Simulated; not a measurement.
**Ga3B2As: a trial structure relaxed**

The task: take a trial cell of Ga3B2As to zero force and stress.

Computed with an electronic-structure code (DFT PBE, scalar-relativistic, plane waves, PAW, unless a step's input says otherwise).

## Step 1: The structure to begin with

Symmetry: R-3m, No. 166, trigonal system. The conventional cell has a = 5.231 Å, b = 5.231 Å, c = 12.576 Å, α = 90.00°, β = 90.00°, γ = 120.00°. Ga (site symmetry 2/m) has 2 As at 2.58 Å and 4 Ga at 2.62 Å and 6 B at 3.03 to 3.05 Å in its first shell of neighbours. B (site symmetry 3m) has 9 Ga at 3.03 to 3.05 Å and 3 As at 3.07 Å in its first shell of neighbours. As (site symmetry -3m) has 6 Ga at 2.58 Å in its first shell of neighbours.

Coordinates:

```cif
data_structure
_symmetry_space_group_name_H-M 'R-3m:H'
_symmetry_Int_Tables_number 166
_cell_length_a 5.2311
_cell_length_b 5.2311
_cell_length_c 12.5761
_cell_angle_alpha 90.000
_cell_angle_beta 90.000
_cell_angle_gamma 120.000
_cell_volume 298.04
loop_
_atom_site_label
_atom_site_type_symbol
_atom_site_symmetry_multiplicity
_atom_site_Wyckoff_symbol
_atom_site_fract_x
_atom_site_fract_y
_atom_site_fract_z
_atom_site_occupancy
Ga1 Ga 9 d 0.83333 0.16667 0.16667 1
B1 B 6 c 0.33333 0.66667 0.29145 1
As1 As 3 a 0.00000 0.00000 0.00000 1
```

Recipe of the guess: species swapped into a database cell of Li2GaCu3 (R-3m, No. 166), with B on the Li sites, As on the Ga sites and Ga on the Cu sites. The dimensions are guesses.

## Step 2: Probe: one point on a coarse mesh

Input file input.yaml:

```yaml
crystal:
  lattice:
    - [2.61556044, 1.51009453, 4.19204644]
    - [-2.61556044, 1.51009453, 4.19204644]
    - [0.0, -3.02018905, 4.19204644]
  atoms:
    - { symbol: Ga, position: [0.0, 0.5, 0.0] }
    - { symbol: Ga, position: [0.5, 0.0, 0.0] }
    - { symbol: Ga, position: [0.0, 0.0, 0.5] }
    - { symbol: B, position: [0.62478393, 0.62478393, 0.62478393] }
    - { symbol: B, position: [0.37521607, 0.37521607, 0.37521607] }
    - { symbol: As, position: [0.0, 0.0, 0.0] }
basis:
  ecutwfc: 420
kpoints:
  mp_grid: { grid: [6, 6, 6] }
hamiltonian:
  xc: pbe
scf:
  occupations: { method: gaussian, width: 0.1 }
  lower_state_search: "off"
output:
  forces: true
  stress: true
  eigenvalues: true
```

On the command line:

```
$ dft run input.yaml --threads 1 --pin off --max-ram 2560MiB --backend cpu --events-out ev --progress --plain --runs-dir out
```

Standard output (excerpt; [...] marks lines left out):

```text
[...]
SCF converged after 7 iterations
Free energy (F): -16508.448901 eV
[...]
E sigma→0 (E₀):  -16508.439700 eV
Entropy (-TS):   -0.018403 eV (-3.067 meV/atom)
Fermi energy:    9.023852 eV
[...]
--- Forces (eV/Å), atoms counted from 1 ---
  atom   1  Ga     0.00000000    -0.00000000     0.00000000
  atom   2  Ga     0.00000000     0.00000000    -0.00000000
  atom   3  Ga    -0.00000000     0.00000000    -0.00000000
  atom   4  B      0.00000000    -0.00000000    -0.00231011
  atom   5  B     -0.00000000     0.00000000     0.00231011
  atom   6  As     0.00000000     0.00000000    -0.00000000
[...]
--- Stress (GPa, compression-positive) ---
        3.801027       0.000000      -0.000000
        0.000000       3.801027      -0.000000
       -0.000000      -0.000000       2.395369
  P = ⅓ Tr σ = 3.3325 GPa (33.325 kbar)
--- Band table (eV; the first three rows and the last of 32) ---
[...]
```

Wall time 8.5 s (1 thread of Intel Xeon at 2.70GHz, shared host); peak memory 0.44 GiB.

The probe gives pressure 3.3 GPa, largest force 0.00 eV/Å, gap on this mesh none (metal). The relaxation goes to the converged mesh at once.

(Continued in part 2 of 3.)
